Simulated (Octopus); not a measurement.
# CH3NSn (SMILES N#[C][SnH3]): a chain of runs

Aim: energy and gradient (PZ81 LDA), then the response to a field (PZ81 LDA) of CH3NSn. 

Program for the calculation: Octopus 16.4.

6 further runs of the same task are left out: 6 set aside as unsound or not needed.

## 1. The structure to begin with

The species is CH3NSn (6 atoms), meant as a singlet with charge 0. SMILES: `N#[C][SnH3]`. The shape is that of a PBE0-D4/def2-TZVP optimisation.

Bond lengths: N1–C2 1.152 Å, C2–Sn3 2.112 Å, Sn3–H4 1.695 Å, Sn3–H5 1.695 Å, Sn3–H6 1.695 Å. Angles: N1–C2–Sn3 179.8°, C2–Sn3–H4 106.1°, C2–Sn3–H5 106.0°, C2–Sn3–H6 106.1°, H4–Sn3–H5 112.7°, H4–Sn3–H6 112.6°, H5–Sn3–H6 112.6°.

## 2. Energy and gradient at PZ81 LDA (scalar, in the pseudopotentials, sg15 potentials, box margin 5 angstrom, extra states 0, grid spacing 0.19 angstrom, mix field default) (run 1)

On the command line:

```console
OMP_NUM_THREADS=1 octopus > gs.log
```

The log of the run:

```text
Version                : 16.4
[... 87 lines left out ...]
** Warning:
[... 79 lines left out ...]
Converged eigenvectors: 0
#  State  Eigenvalue [eV]  Occupation    Error
[... 9 lines left out ...]
Converged eigenvectors: 0
#  State  Eigenvalue [eV]  Occupation    Error
[... 76 lines left out ...]
Converged eigenvectors: 0
#  State  Eigenvalue [eV]  Occupation    Error
[... 9 lines left out ...]
Converged eigenvectors: 0
#  State  Eigenvalue [eV]  Occupation    Error
[... 6 lines left out ...]
Info: SCF converged in   26 iterations
[... 1 line left out ...]
**   Some of the states are not fully converged!
[... 1 line left out ...]
Octopus emitted 3 warnings.
```

Run time: 45 s. Hardware: 1 thread of Intel Xeon Platinum 8488C (Sapphire Rapids), shared host; peak memory 0.17 GiB.

## 3. The response to a field at PZ81 LDA (scalar, in the pseudopotentials, sg15 potentials, box margin 5 angstrom, extra states 0, frequencies ev (0) eV, grid spacing 0.19 angstrom) (run 2)

On the command line:

```console
OMP_NUM_THREADS=1 octopus > em_resp.log
```

The log of the run:

```text
Version                : 16.4
[... 62 lines left out ...]
Refinement of some symmetry elements was terminated before convergence was reached.
[... 24 lines left out ...]
** Warning:
[... 60 lines left out ...]
** Warning:
[... 11 lines left out ...]
** Warning:
[... 9 lines left out ...]
** Warning:
[... 1 line left out ...]
** Warning:
[... 1 line left out ...]
** Warning:
[... 129 lines left out ...]
Info: SCF for response converged in   14 iterations.
[... 138 lines left out ...]
Info: SCF for response converged in   15 iterations.
[... 138 lines left out ...]
Info: SCF for response converged in   15 iterations.
[... 2 lines left out ...]
Octopus emitted 4 warnings.
[... 3 lines left out ...]
  or contact the octopus developers for details.
```

It took 64 s on 1 thread of Intel Xeon Platinum 8488C (Sapphire Rapids), shared host; peak memory 0.24 GiB.

## 4. What came out

| quantity | value |
| --- | --- |
| run 1, PZ81 LDA: total energy | -77.42847 Eh |
| run 1, PZ81 LDA: dipole moment | 4.29 D |
| run 1, PZ81 LDA: HOMO energy | -8.37 eV |
| run 1, PZ81 LDA: largest force on an atom | 1.791 eV/Å |
| run 2, PZ81 LDA: mean static polarisability | 58.4 bohr³ |

What this shows: The largest force (run 1, PZ81 LDA) is 1.79 eV/Å: the shape isn't a stationary point for this species at this level.
